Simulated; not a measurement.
# GaAs: stackings, part 2 of 4

The question, for GaAs: how other stackings of the layers compare in energy and gap; the parent structure is relaxed first.

DFT PBEsol, scalar-relativistic, plane waves, PAW. This is a trial structure built by rule; it need not be a known or stable form of this composition.

## (5) The relaxation run

Input file input.yaml:

```yaml
crystal:
  lattice:
    - [3.9882502351, 0.0, 0.0]
    - [-1.9941251176, 3.4539260203, 0.0]
    - [0.0, 0.0, 9.8619633379]
  atoms:
    - { symbol: Ga, position: [0.0, 0.0, 0.0] }
    - { symbol: As, position: [0.0, 0.0, 0.25] }
    - { symbol: Ga, position: [0.3333333333, 0.6666666667, 0.3333333333] }
    - { symbol: As, position: [0.3333333333, 0.6666666667, 0.5833333333] }
    - { symbol: Ga, position: [0.6666666667, 0.3333333333, 0.6666666667] }
    - { symbol: As, position: [0.6666666667, 0.3333333333, 0.9166666667] }
basis:
  ecutwfc: 420
kpoints:
  mp_grid: { grid: [12, 12, 4] }
hamiltonian:
  xc: pbesol
scf:
  occupations: { method: gaussian, width: 0.02 }
output:
  forces: true
  stress: true
  eigenvalues: true
  populations: true
relax:
  adjacent_minimum: "off"
  f_tol: 0.01
  max_steps: 45
  cell: { stress_tol: 0.05 }
```

On the command line:

```console
dft run input.yaml --threads 1 --pin off --max-ram 2560MiB --backend cpu --events-out ev --progress --plain --runs-dir out
```

The log of the run:

```text
Warning: RAYON_NUM_THREADS=1 ignored (pool sized by the plan → 1); use --threads N
Engine: dft, x86_64-unknown-linux-gnu
Pseudopotentials: kind: paw
Pseudopotential: Ga, paw, valence charge 13, recommended cutoff 420 eV (normal), Ga.paw
Pseudopotential: As, paw, valence charge 15, recommended cutoff 420 eV (normal), As.paw
Functional definition: PBEsol
  exchange = pbesol_x
  correlation = pbesol_c
Crystal: 6 atoms, lattice volume = 135.850 Å³
Basis set: ecut = 420 eV, 2685 PW (Γ), exchange–correlation on 54×54×144 points (8 copies of the dense FFT grid, shifted against one another)
Bands: 51, of which v1, the nominal top of the filled ones, is band 42 counted from 1 (41 counted from 0)
Symmetry: 18 space group operations
Space group: R3m (ITA 160), of the structure as read, at distance tolerance 5.1e-5 Å
k-points: 69 of 576 (time reversal used)
Non-local potential: Ga, projectors of the file, l = 0: 2, l = 1: 2, l = 2: 3, l = 3: 1
Non-local potential: As, projectors of the file, l = 0: 2, l = 1: 2, l = 2: 3, l = 3: 1
PAW form: soft (Blöchl's): semilocal exchange-correlation on the pseudo side does not see the compensation charge
PAW frozen core: Ga, regenerated for the run's functional, and the local potential with it (the file was generated under x = pbe(κ = 0.804, μ = 0.2195149727645171), c = pbe(β = 0.06672455060314922))
PAW frozen core: As, regenerated for the run's functional, and the local potential with it (the file was generated under x = pbe(κ = 0.804, μ = 0.2195149727645171), c = pbe(β = 0.06672455060314922))
PAW one-centre angular grid: Ga, 590 points (default); XC on 64 Gauss nodes
PAW one-centre angular grid: As, 590 points (default); XC on 64 Gauss nodes
Initial density: superposition of atomic densities (neutral atoms: chi_scale 0, normalization atom), corrected by the library's trained network
Initial wavefunctions: pseudopotential atomic-orbital guess
Functional: x = pbesol(κ = 0.804, μ = 0.12345679012345678), c = pbesol(β = 0.046)
SCF iter   1: F=—  HF=-25670.586794 eV  |F-HF|=—  |Δ(HF+E_count)|=         —  Δρ=3.42e-3  dr2=2.54e-2  ethr=1.77e-3  ⟨swp⟩=6.4  Hψ=11722  notcnv=0
preconditioner: auto → Resta (q_TF=auto, 2.518 Å⁻¹)  ε∞=3.6  [insulator: Δε(μ)=0.401 eV  Ē_g=14.581 eV  σ=0.020 eV  W_gap=1.00  n_scr=36 (ndim 8)  ℏωp=23.4 eV  f_vac=0.090  D(μ)=0.00/eV (n_scr^D=0)  ε∞_Penn≈3.6]
SCF iter   2: F=—  HF=-25670.576983 eV  |F-HF|=—  |Δ(HF+E_count)|=   9.81e-3  Δρ=1.79e-3  dr2=6.45e-3  ethr=3.03e-5  ⟨swp⟩=2.1  Hψ=5306  notcnv=0  defer=229
SCF iter   3: F=—  HF=-25670.576281 eV  |F-HF|=—  |Δ(HF+E_count)|=   7.02e-4  Δρ=6.14e-4  dr2=7.25e-4  ethr=7.68e-6  ⟨swp⟩=2.0  Hψ=5545  notcnv=0  defer=229
SCF iter   4: F=—  HF=-25670.576270 eV  |F-HF|=—  |Δ(HF+E_count)|=   1.08e-5  Δρ=2.65e-4  dr2=1.66e-4  ethr=8.64e-7  ⟨swp⟩=2.0  Hψ=5153  notcnv=0  defer=229
SCF iter   5: F=—  HF=-25670.576282 eV  |F-HF|=—  |Δ(HF+E_count)|=   1.20e-5  Δρ=1.32e-4  dr2=2.32e-5  ethr=1.97e-7  ⟨swp⟩=2.0  Hψ=5153  notcnv=0  defer=229
SCF iter   6: F=—  HF=-25670.576290 eV  |F-HF|=—  |Δ(HF+E_count)|=   8.17e-6  Δρ=2.29e-5  dr2=4.74e-7  ethr=2.76e-8  ⟨swp⟩=2.0  Hψ=5153  notcnv=0  defer=229
SCF iter   7: F=—  HF=-25670.576291 eV  |F-HF|=—  |Δ(HF+E_count)|=   9.69e-7  Δρ=6.91e-6  dr2=4.41e-8  ethr=1.19e-10  ⟨swp⟩=8.7  Hψ=15616  notcnv=0
SCF iter   8: F=-25670.576291 eV  HF=-25670.576291 eV  |F-HF|=3.58e-9  |Δ(HF+E_count)|=   2.56e-8  Δρ=1.44e-6  dr2=1.47e-9  ethr=5.25e-11  ⟨swp⟩=4.0  Hψ=12174  notcnv=0
SCF 1 converged in 8 iterations: F = -25670.576291 eV  dr2 = 1.47e-9
relax step   1: F+E_penalty+E_count = -25670.57629085 eV  Δ(F+E_penalty+E_count) = +0.000e0 eV  max|allowed force component| = 7.623e-2 eV/Å  Δτ_max = 0.0000 Å  P = +0.058 GPa  Ω = 135.850 Å³  (8 SCF iters, dr2 threshold 1.00e-7 eV, accepted)
Crystal: 6 atoms, lattice volume = 135.924 Å³
Basis set: ecut = 420 eV, 2673 PW (Γ), exchange–correlation on 54×54×144 points (8 copies of the dense FFT grid, shifted against one another)
Initial density: handed on by an earlier stage of this run
Initial wavefunctions: those handed on with the density
iter 1 solved again at ethr=3.85e-7 eV; its pass at ethr=3.10e-3 eV (dr2=3.23e-4 eV) is discarded
SCF iter   1: F=—  HF=-25670.579851 eV  |F-HF|=—  |Δ(HF+E_count)|=         —  Δρ=6.33e-4  dr2=5.84e-4  ethr=3.85e-7  ⟨swp⟩=3.2  Hψ=17542  notcnv=0
eigensolver tolerance schedule calibrated: the retry pair's looser diagonalisation under-reported the residual by θ = 0.45 (0.11/decade); ethr = c·dr2/N_el runs at the constant in force after the calibration composes with the one it found (an armed cap, an earlier calibration), c = 7.7e-2
preconditioner: auto → Resta (q_TF=auto, 2.518 Å⁻¹)  ε∞=3.6  [insulator: Δε(μ)=0.401 eV  Ē_g=14.602 eV  σ=0.020 eV  W_gap=1.00  n_scr=36 (ndim 8)  ℏωp=23.4 eV  f_vac=0.071  D(μ)=0.00/eV (n_scr^D=0)  ε∞_Penn≈3.6]
SCF iter   2: F=—  HF=-25670.579679 eV  |F-HF|=—  |Δ(HF+E_count)|=   1.72e-4  Δρ=3.48e-4  dr2=1.81e-4  ethr=3.85e-7  ⟨swp⟩=2.0  Hψ=4214  notcnv=0
SCF iter   3: F=—  HF=-25670.579609 eV  |F-HF|=—  |Δ(HF+E_count)|=   6.98e-5  Δρ=2.82e-5  dr2=1.29e-6  ethr=1.65e-7  ⟨swp⟩=2.0  Hψ=4337  notcnv=0
SCF iter   4: F=-25670.579610 eV  HF=-25670.579610 eV  |F-HF|=1.04e-7  |Δ(HF+E_count)|=   4.50e-7  Δρ=7.92e-6  dr2=9.05e-8  ethr=5.48e-10  ⟨swp⟩=6.1  Hψ=14976  notcnv=0
SCF 2 converged in 4 iterations: F = -25670.579610 eV  dr2 = 9.05e-8
relax step   2: F+E_penalty+E_count = -25670.57960978 eV  Δ(F+E_penalty+E_count) = -3.319e-3 eV  max|allowed force component| = 4.827e-2 eV/Å  Δτ_max = 0.0035 Å  P = +0.010 GPa  Ω = 135.924 Å³  energy of the carried Pulay correction = -1.383e-5 eV  (4 SCF iters, dr2 threshold 6.00e-7 eV, accepted)
Crystal: 6 atoms, lattice volume = 135.946 Å³
iter 1 solved again at ethr=5.32e-8 eV; its pass at ethr=3.10e-3 eV (dr2=4.47e-5 eV) is discarded
SCF iter   1: F=—  HF=-25670.580089 eV  |F-HF|=—  |Δ(HF+E_count)|=         —  Δρ=3.02e-4  dr2=4.70e-5  ethr=5.32e-8  ⟨swp⟩=2.6  Hψ=14766  notcnv=0
preconditioner: auto → Resta (q_TF=auto, 2.518 Å⁻¹)  ε∞=3.6  [insulator: Δε(μ)=0.414 eV  Ē_g=14.601 eV  σ=0.020 eV  W_gap=1.00  n_scr=36 (ndim 8)  ℏωp=23.4 eV  f_vac=0.071  D(μ)=0.00/eV (n_scr^D=0)  ε∞_Penn≈3.6]
SCF iter   2: F=—  HF=-25670.580069 eV  |F-HF|=—  |Δ(HF+E_count)|=   2.06e-5  Δρ=1.53e-4  dr2=1.39e-5  ethr=5.32e-8  ⟨swp⟩=1.0  Hψ=3519  notcnv=0
SCF iter   3: F=—  HF=-25670.580066 eV  |F-HF|=—  |Δ(HF+E_count)|=   2.86e-6  Δρ=1.53e-5  dr2=3.88e-7  ethr=1.66e-8  ⟨swp⟩=3.0  Hψ=6164  notcnv=0
SCF iter   4: F=—  HF=-25670.580066 eV  |F-HF|=—  |Δ(HF+E_count)|=   1.58e-9  Δρ=1.04e-5  dr2=1.11e-7  ethr=1.73e-10  ⟨swp⟩=5.8  Hψ=14730  notcnv=0
SCF iter   5: F=-25670.580066 eV  HF=-25670.580066 eV  |F-HF|=6.21e-9  |Δ(HF+E_count)|=   1.05e-7  Δρ=2.86e-6  dr2=8.10e-9  ethr=1.32e-10  ⟨swp⟩=4.1  Hψ=11781  notcnv=0
SCF 3 converged in 5 iterations: F = -25670.580066 eV  dr2 = 8.10e-9
relax step   3: F+E_penalty+E_count = -25670.58006579 eV  Δ(F+E_penalty+E_count) = -4.560e-4 eV  max|allowed force component| = 9.779e-3 eV/Å  Δτ_max = 0.0028 Å  P = -0.002 GPa  Ω = 135.946 Å³  energy of the carried Pulay correction = -1.809e-5 eV  (5 SCF iters, dr2 threshold 1.46e-7 eV, accepted)
Initial wavefunctions: pseudopotential atomic-orbital guess (no wavefunctions were taken with the density)
iter 1 solved again at ethr=2.76e-7 eV; its pass at ethr=3.10e-3 eV (dr2=2.32e-4 eV) is discarded
SCF iter   1: F=—  HF=-25670.579635 eV  |F-HF|=—  |Δ(HF+E_count)|=         —  Δρ=1.89e-4  dr2=1.03e-6  ethr=2.76e-7  ⟨swp⟩=3.0  Hψ=20113  notcnv=0
preconditioner: auto → Resta (q_TF=auto, 2.518 Å⁻¹)  ε∞=3.6  [insulator: Δε(μ)=0.415 eV  Ē_g=14.601 eV  σ=0.020 eV  W_gap=1.00  n_scr=36 (ndim 8)  ℏωp=23.4 eV  f_vac=0.071  D(μ)=0.00/eV (n_scr^D=0)  ε∞_Penn≈3.6]
SCF iter   2: F=—  HF=-25670.579978 eV  |F-HF|=—  |Δ(HF+E_count)|=   3.43e-4  Δρ=9.54e-5  dr2=2.62e-7  ethr=1.23e-9  ⟨swp⟩=2.2  Hψ=5343  notcnv=0
SCF iter   3: F=—  HF=-25670.580088 eV  |F-HF|=—  |Δ(HF+E_count)|=   1.10e-4  Δρ=3.58e-6  dr2=6.80e-9  ethr=3.12e-10  ⟨swp⟩=2.5  Hψ=5583  notcnv=0
SCF iter   4: F=—  HF=-25670.580088 eV  |F-HF|=—  |Δ(HF+E_count)|=   7.81e-8  Δρ=8.06e-7  dr2=5.55e-10  ethr=8.09e-12  ⟨swp⟩=2.0  Hψ=6417  notcnv=0
SCF iter   5: F=—  HF=-25670.580088 eV  |F-HF|=—  |Δ(HF+E_count)|=   4.14e-9  Δρ=2.92e-7  dr2=1.83e-10  ethr=1.00e-12  ⟨swp⟩=4.0  Hψ=12525  notcnv=0
SCF iter   6: F=-25670.580088 eV  HF=-25670.580088 eV  |F-HF|=4.37e-11  |Δ(HF+E_count)|=  1.24e-10  Δρ=1.41e-7  dr2=4.11e-11  ethr=1.00e-12  ⟨swp⟩=3.0  Hψ=13109  notcnv=0
SCF 4 converged in 6 iterations: F = -25670.580088 eV  dr2 = 4.11e-11
relax step   4: F+E_penalty+E_count = -25670.58008801 eV  Δ(F+E_penalty+E_count) = -2.221e-5 eV  max|allowed force component| = 9.773e-3 eV/Å  Δτ_max = 0.0000 Å  P = -0.002 GPa  Ω = 135.946 Å³  stress off target by 2.15e-2 GPa  SCF on the basis re-selected at this cell (its energy is not comparable with the rows above)  (6 SCF iters)
basis re-selected at this cell: Δ(F+E_penalty+E_count) = -2.221e-5 eV, ΔP = -0.000 GPa vs the last step (what re-selecting the basis moved, of the pressure what is left beyond the Pulay correction that the steps carried, after the strain that the cell walked since its last selection, with what the two solves' SCF thresholds leave and, on support functions, any second-order correction that the steps lacked; it is no measure of the basis error at this ecutwfc). This SCF's stress stands 2.15e-2 GPa from its target on what of the cell is left free (relax.cell.stress_tol is 5.00e-2 GPa) and its largest allowed force component is 9.77e-3 eV/Å (relax.f_tol is 1.00e-2 eV/Å): within both
SCF converged after 6 iterations
Free energy (F): -25670.580088 eV
Harris-Foulkes:  -25670.580088 eV  (|F-HF|=4.37e-11)
Internal energy: -25670.580088 eV  (E = F + TS)
E sigma→0 (E₀):  -25670.580088 eV
Fermi energy:    8.220296 eV
--- Per-component energies (eV) ---
  E_band       = -951.708996
  E_kinetic    = 658.008167
  E_local      = -11769.568876  (includes V_loc(G=0)·N_el)
  E_nonlocal   = -726.943047
  E_hartree    = 5920.289254
  E_xc         = -441.673394
  E_vxc        = -412.217119  (∫ρ·V_xc dr)
  E_paw        = -11228.123173  (= ΣΔE_a)
  E_vpaw       = -541.566417  (= ΣTr[D̂ρ^β])
  E_aug_tail   = -0.000409  (compensation charges beyond the density's cutoff)
  E_ewald      = -8088.056830
  E_core_change = 5.488220  (= ΣΔE_core)
  E_smearing   = -0.000000  (= −TS)
  E_closure    = 0.000000  (closes the sum)
  Σ components = -25670.580088   (vs F -25670.580088, Δ=0.00e0)
--- Forces (eV/Å), atoms counted from 1 ---
  atom   1  Ga    -0.00000000    -0.00000000     0.00977319
  atom   2  As     0.00000000     0.00000000    -0.00977347
  atom   3  Ga    -0.00000000    -0.00000000     0.00977319
  atom   4  As     0.00000000     0.00000000    -0.00977347
  atom   5  Ga    -0.00000000    -0.00000000     0.00977319
  atom   6  As     0.00000000     0.00000000    -0.00977347
  max |Σ_I F_I| component: 8.59e-7 eV/Å
--- Stress (GPa, compression-positive) ---
        0.007996      -0.000000      -0.000000
       -0.000000       0.007996       0.000000
       -0.000000       0.000000      -0.021492
  P = ⅓ Tr σ = -0.0018 GPa (-0.018 kbar)
--- Band table (eV; the first three rows and the last of 69) ---
  k-point 0: bands = ["-27.1592", "-27.1592", "-27.1590", "-27.1588", "-27.1588", "-27.1585", "-27.1585", "-27.1585", "-27.1585", "-27.1493", "-27.1493", "-27.1491", "-27.1491", "-27.1491", "-27.1491", "-6.8315", "-6.8315", "-6.7686", "-6.7686", "-6.7684", "-6.7528", "-6.7528", "-6.7528", "-6.7528", "-6.6898", "-6.6898", "-6.6883", "-6.6883", "-6.6883", "-6.6883", "-4.7227", "-3.5761", "-3.5761", "2.6166", "2.6166", "7.0803", "7.0803", "7.0803", "7.0803", "8.0056", "8.0056", "8.0127", "8.4279", "9.1435", "9.1435", "11.7076", "11.7092", "11.7092", "12.6642", "12.6642", "12.6642"]
  k-point 1: bands = ["-27.1591", "-27.1591", "-27.1590", "-27.1589", "-27.1588", "-27.1588", "-27.1588", "-27.1584", "-27.1584", "-27.1493", "-27.1493", "-27.1492", "-27.1492", "-27.1490", "-27.1490", "-6.8447", "-6.8122", "-6.7748", "-6.7669", "-6.7669", "-6.7573", "-6.7573", "-6.7501", "-6.7501", "-6.6900", "-6.6900", "-6.6896", "-6.6896", "-6.6868", "-6.6868", "-4.6408", "-4.0307", "-3.1501", "1.7106", "3.8531", "6.7696", "6.9207", "6.9207", "7.3280", "7.3280", "7.8920", "7.8920", "8.9810", "9.2983", "9.3810", "11.8489", "11.8779", "11.8779", "12.5696", "12.5696", "12.6278"]
  k-point 2: bands = ["-27.1590", "-27.1590", "-27.1590", "-27.1590", "-27.1590", "-27.1590", "-27.1588", "-27.1584", "-27.1584", "-27.1492", "-27.1492", "-27.1492", "-27.1492", "-27.1490", "-27.1490", "-6.8494", "-6.7914", "-6.7914", "-6.7626", "-6.7626", "-6.7626", "-6.7626", "-6.7492", "-6.7492", "-6.6901", "-6.6901", "-6.6901", "-6.6901", "-6.6861", "-6.6861", "-4.4024", "-4.4024", "-2.9600", "1.3588", "5.2756", "5.2756", "6.8660", "6.8660", "7.6251", "7.6251", "7.6251", "7.6251", "8.9248", "9.5695", "9.5695", "12.2547", "12.2547", "12.2547", "12.2547", "12.5991", "12.5991"]
  k-point 68: bands = ["-27.1588", "-27.1588", "-27.1588", "-27.1585", "-27.1585", "-27.1585", "-27.1576", "-27.1576", "-27.1576", "-27.1493", "-27.1493", "-27.1493", "-27.1488", "-27.1488", "-27.1488", "-6.8629", "-6.8629", "-6.8629", "-6.7405", "-6.7405", "-6.7405", "-6.7297", "-6.7297", "-6.7297", "-6.6979", "-6.6979", "-6.6979", "-6.6866", "-6.6866", "-6.6866", "-2.4125", "-2.4125", "-2.4125", "1.5081", "1.5081", "1.5081", "4.3290", "4.3290", "4.3290", "5.5435", "5.5435", "5.5435", "11.5589", "11.5589", "11.5589", "12.2860", "12.2860", "12.2860", "14.1466", "14.1466", "14.1466"]
--- Relaxed structure (3 steps of the walk, 3 accepted, 1 SCFs on fresh bases) ---
  F+E_penalty+E_count = -25670.58008801 eV   max|allowed force component| = 9.773e-3 eV/Å   (the final SCF, on the basis selected at the relaxed cell)
  cell:  # Å, volume = 135.9465 Å³
    - [4.002047520580988, 2.8967440990577774e-11, 6.944551475592424e-19]
    - [-2.0010237603155807, 3.4658748199611784, -3.472275737796235e-19]
    - [1.7172170253303624e-18, 1.2422219443698519e-29, 9.801055862510278]
  atoms:
    - { symbol: Ga, position: [9.899324636575048e-21, -5.340633166462122e-34, -6.245611700793409e-5] }
    - { symbol: As, position: [-9.89932463657516e-21, 4.8449833701823555e-34, 0.2500624561170079] }
    - { symbol: Ga, position: [0.33333333333333326, 0.6666666666666665, 0.3332708772163253] }
    - { symbol: As, position: [0.33333333333333326, 0.6666666666666665, 0.5833957894503412] }
    - { symbol: Ga, position: [0.6666666666666666, 0.33333333333333326, 0.6666042105496586] }
    - { symbol: As, position: [0.6666666666666666, 0.33333333333333326, 0.9167291227836745] }
--- Löwdin populations: 6 sites ---
  site symbol       q [e]
     0     Ga     12.9611
     1     As     14.9992
     2     Ga     12.9611
     3     As     14.9992
     4     Ga     12.9611
     5     As     14.9992
  spilling = 0.001418 (of n_electrons = 84.000000)
```

It took 5.9 min on 1 thread of Intel Xeon at 2.50GHz (Skylake/Cascade Lake), shared host; peak memory 0.63 GiB.

Step by step:

```tsv
step	energy from step 1 (eV/cell)	largest force component (eV/Å)	pressure (GPa)	volume (Å³)
1	0.0000	0.0762	0.06	135.85
2	-0.0033	0.0483	0.01	135.92
3	-0.0038	0.0098	0.00	135.95
4	-0.0038	0.0098	0.00	135.95
```

Step 1 is the start. Step 4 repeats the geometry before on a plane-wave basis chosen anew for that cell, so the energy can jump there without any move; the table keeps such jumps.

| input's cell | before | after | change |
| --- | --- | --- | --- |
| a (Å) | 3.988 | 4.002 | +0.3 % |
| b (Å) | 3.988 | 4.002 | +0.3 % |
| c (Å) | 9.862 | 9.801 | -0.6 % |
| volume (Å³/atom) | 22.64 | 22.66 | +0.1 % |

Site by site:

```tsv
atom	Löwdin electrons
Ga1	12.96
As2	15.00
Ga3	12.96
As4	15.00
Ga5	12.96
As6	15.00
```

## (6) Variant: ecutwfc 550 eV, xc lda, dr2_threshold 1.0e-08

Input file input.yaml:

```yaml
crystal:
  lattice:
    - [4.0020475206, 0.0, 0.0]
    - [-2.0010237603, 3.46587482, 0.0]
    - [0.0, 0.0, 9.8010558625]
  atoms:
    - { symbol: Ga, position: [0.0, 0.0, -6.24561e-05] }
    - { symbol: As, position: [0.0, 0.0, 0.2500624561] }
    - { symbol: Ga, position: [0.3333333333, 0.6666666667, 0.3332708772] }
    - { symbol: As, position: [0.3333333333, 0.6666666667, 0.5833957895] }
    - { symbol: Ga, position: [0.6666666667, 0.3333333333, 0.6666042105] }
    - { symbol: As, position: [0.6666666667, 0.3333333333, 0.9167291228] }
basis:
  ecutwfc: "550 eV"
kpoints:
  mp_grid: { grid: [12, 12, 4] }
hamiltonian:
  xc: lda
scf:
  occupations: { method: gaussian, width: 0.02 }
  convergence: { dr2_threshold: 1.0e-08 }
output:
  forces: true
  eigenvalues: true
  stress: true
```

On the command line:

```console
dft run input.yaml --threads 1 --pin off --max-ram 2560MiB --backend cpu --events-out ev --progress --plain --runs-dir out
```

The log of the run, shortened:

```text
Warning: output.stress: scf.convergence.dr2_threshold = 1e-8 eV is looser than the 6e-10 eV advised for a printed stress (1e-10 eV for each atom of the cell: 6). What an SCF threshold leaves in a stress goes as its square root, and in the free energy as the threshold itself, and one [...]
Warning: RAYON_NUM_THREADS=1 ignored (pool sized by the plan → 1); use --threads N
[...]
[... 3 set-up lines as earlier in the session ...]
[...]
Fermi energy:    7.961351 eV
[...]
--- Forces (eV/Å), atoms counted from 1 ---
  atom   1  Ga     0.00000000    -0.00000000     0.00967570
  atom   2  As    -0.00000000     0.00000000    -0.00967662
  atom   3  Ga     0.00000000    -0.00000000     0.00967570
  atom   4  As    -0.00000000     0.00000000    -0.00967662
  atom   5  Ga     0.00000000    -0.00000000     0.00967570
  atom   6  As    -0.00000000     0.00000000    -0.00967662
[...]
--- Stress (GPa, compression-positive) ---
       -2.061906      -0.000000      -0.000000
       -0.000000      -2.061906      -0.000000
       -0.000000      -0.000000      -2.087306
  P = ⅓ Tr σ = -2.0704 GPa (-20.704 kbar)
--- Band table (eV; the first three rows and the last of 69) ---
[...]
```

Run time: 1.8 min. Hardware: 1 thread of Intel Xeon at 2.50GHz (Skylake/Cascade Lake), shared host; peak memory 0.73 GiB.

```tsv
run	ending	energy change	pressure (GPa)	gap (eV)	force (eV/Å)	cycles	time
step 5	converged	-	0.0	0.42	0.01	-	5.9 min
variant	converged	not comparable	-2.1	0.26	0.01	8	1.8 min
```

Total energies don't compare across a change of functional; the pressure goes from 0.0 to -2.1 GPa and the gap on the mesh goes from 0.42 to 0.26 eV. The cutoff changed too.

Derived from the relaxed structure:

* excess energy (meV/atom): -10.9
* layer spacing (Å): 3.267
* a (Å): 4.002
* gap on the mesh (eV): 0.42

## (7) Building the stacking ABCBCB (hkhhhk)

Close-packed layers are stacked in the order given (tetrahedral net, a letter for each double layer) and fully relaxed; h and k in a name mark layers with hexagonal and cubic surroundings. Energies count from the base stacking, -4278.4191 eV an atom.

The cell holds 6 Ga, 6 As: a = 3.988 Å, b = 3.988 Å, c = 19.724 Å, α = 90.00°, β = 90.00°, γ = 120.00°.

## (8) The relaxation run

Input file input.yaml:

```yaml
crystal:
  lattice:
    - [3.9882502351, 0.0, 0.0]
    - [-1.9941251176, 3.4539260203, 0.0]
    - [0.0, 0.0, 19.7239266758]
  atoms:
    - { symbol: Ga, position: [0.0, 0.0, 0.0] }
    - { symbol: As, position: [0.0, 0.0, 0.125] }
    - { symbol: Ga, position: [0.3333333333, 0.6666666667, 0.1666666667] }
    - { symbol: As, position: [0.3333333333, 0.6666666667, 0.2916666667] }
    - { symbol: Ga, position: [0.6666666667, 0.3333333333, 0.3333333333] }
    - { symbol: As, position: [0.6666666667, 0.3333333333, 0.4583333333] }
    - { symbol: Ga, position: [0.3333333333, 0.6666666667, 0.5] }
    - { symbol: As, position: [0.3333333333, 0.6666666667, 0.625] }
    - { symbol: Ga, position: [0.6666666667, 0.3333333333, 0.6666666667] }
    - { symbol: As, position: [0.6666666667, 0.3333333333, 0.7916666667] }
    - { symbol: Ga, position: [0.3333333333, 0.6666666667, 0.8333333333] }
    - { symbol: As, position: [0.3333333333, 0.6666666667, 0.9583333333] }
basis:
  ecutwfc: 420
kpoints:
  mp_grid: { grid: [12, 12, 2] }
hamiltonian:
  xc: pbesol
scf:
  occupations: { method: gaussian, width: 0.02 }
output:
  forces: true
  stress: true
  eigenvalues: true
  populations: true
relax:
  adjacent_minimum: "off"
  f_tol: 0.01
  max_steps: 45
  cell: { stress_tol: 0.05 }
```

On the command line:

```console
dft run input.yaml --threads 1 --pin off --max-ram 2560MiB --backend cpu --events-out ev --progress --plain --runs-dir out
```

The log of the run, shortened:

```text
Warning: RAYON_NUM_THREADS=1 ignored (pool sized by the plan → 1); use --threads N
[...]
[... 4 set-up lines as earlier in the session ...]
[...]
Crystal: 12 atoms, lattice volume = 271.699 Å³
[...]
relax step   4: F+E_penalty+E_count = -51341.07627429 eV  Δ(F+E_penalty+E_count) = +1.824e-5 eV  max|allowed force component| = 3.002e-3 eV/Å  Δτ_max = 0.0000 Å  P = +0.001 GPa  Ω = 271.684 Å³  stress off target by 7.50e-3 GPa  SCF on the basis re-selected at this cell (its energy is not [...]
SCF converged after 7 iterations
Free energy (F): -51341.076274 eV
[...]
E sigma→0 (E₀):  -51341.076274 eV
Fermi energy:    8.299133 eV
[...]
```

(Part 2 of 4 ends here.)
